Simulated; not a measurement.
# ThPb3 (AuCu3 type): zero-pressure volume and bulk modulus with PBEsol + D3(BJ)

An exercise on one series of results from a longer session: the logs are not shown, and one member is left open.

Method: DFT PBEsol + D3(BJ), scalar-relativistic, plane waves, PAW.

## Starting point

Symmetry: Pm-3m, No. 221, cubic system. The conventional cell has a = 4.855 Å, b = 4.855 Å, c = 4.855 Å, α = 90.00°, β = 90.00°, γ = 90.00°. Around Th (site symmetry m-3m) lie 12 Pb at 3.43 Å. Pb (site symmetry 4/mmm) is surrounded by 4 Th at 3.43 Å and 8 Pb at 3.43 Å.

Coordinates:

```
CELL_PARAMETERS angstrom
4.85500 0.00000 0.00000
0.00000 4.85500 0.00000
0.00000 0.00000 4.85500
ATOMIC_POSITIONS crystal
Th 0.00000 0.00000 0.00000
Pb 0.00000 0.50000 0.50000
Pb 0.50000 0.50000 0.00000
Pb 0.50000 0.00000 0.50000
```

An earlier run on this cell at PBE gave 2.52 GPa at 28.609 Å³/atom (6×6×6 mesh), no gap.

Set-up of the first run:

The input, input.yaml:

```yaml
crystal:
  lattice:
    - [4.8549982128, 0.0, 0.0]
    - [0.0, 4.8549982128, 0.0]
    - [0.0, 0.0, 4.8549982128]
  atoms:
    - { symbol: Th, position: [0.0, 0.0, 0.0] }
    - { symbol: Pb, position: [0.0, 0.5, 0.5] }
    - { symbol: Pb, position: [0.5, 0.5, 0.0] }
    - { symbol: Pb, position: [0.5, 0.0, 0.5] }
basis:
  ecutwfc: 420
  ecutrho_ratio: 4
kpoints:
  mp_grid: { grid: [6, 6, 6] }
hamiltonian:
  xc: pbesol
  dispersion: d3bj
scf:
  occupations: { method: gaussian, width: 0.05 }
output:
  forces: true
  stress: true
  eigenvalues: true
```

Command:

```console
$ dft run input.yaml --threads 4 --pin off --max-ram 6144MiB --backend cpu --events-out ev --progress --plain --runs-dir out
```

Steps of the session up to this table: At the given cell; Stepping to 27.854 Å³/atom; Stepping to 27.036 Å³/atom; Volume × 1.02 of the new zero; Volume × 1.04 of the new zero; Volume × 1.06 of the new zero; Volume × 1.08 of the new zero.

One of the session's tables, all rows but one given; the rest of the session is left out.

| volume (Å³/atom) | energy (meV/atom) | pressure (GPa) |
| --- | --- | --- |
| 27.036 | 0.00 | -0.25 |
| 27.577 | 3.43 | -1.67 |
| 28.118 | ? | ? |
| 28.659 | 23.28 | -4.06 |
| 29.199 | 38.73 | -5.05 |

**Question.** Estimate the row for volume (Å³/atom) = 28.118.

Worked estimate for «energy (meV/atom)». A straight line through the neighbours (27.577, 3.43) and (28.659, 23.28) gives 3.43 + (23.28 − 3.43) × (28.118 − 27.577) / (28.659 − 27.577) = 13.35; a parabola fitted to 4 rows on both sides gives 11.35.

**Answer.** energy (meV/atom): 11.36; pressure (GPa): -2.94. In «energy (meV/atom)» the line misses by +1.99 and the parabola by -0.01.

volume (Å³/atom), energy (meV/atom) and a bar:
```
    27.04        0.0 
    27.58        3.4 ###
    28.12       11.4 #########
    28.66       23.3 ##################
    29.20       38.7 ##############################
```

To keep in mind: The points of this series lie on one side of the minimum, so the fit isn't pinned and no modulus is quoted. Spin–orbit coupling is left out, though the cell holds Th; in elements this heavy it can shift levels and gaps by tenths of an eV.

Timing: 8 of the runs behind this (inputs of 4 atoms) needed 1.3 to 1.6 s of wall time each (median 1.5 s), on 4 threads of Arm Neoverse V1. Among them: PBE single point, 1.4 s. The hosts were shared, so the times are rough. The program was a development build.
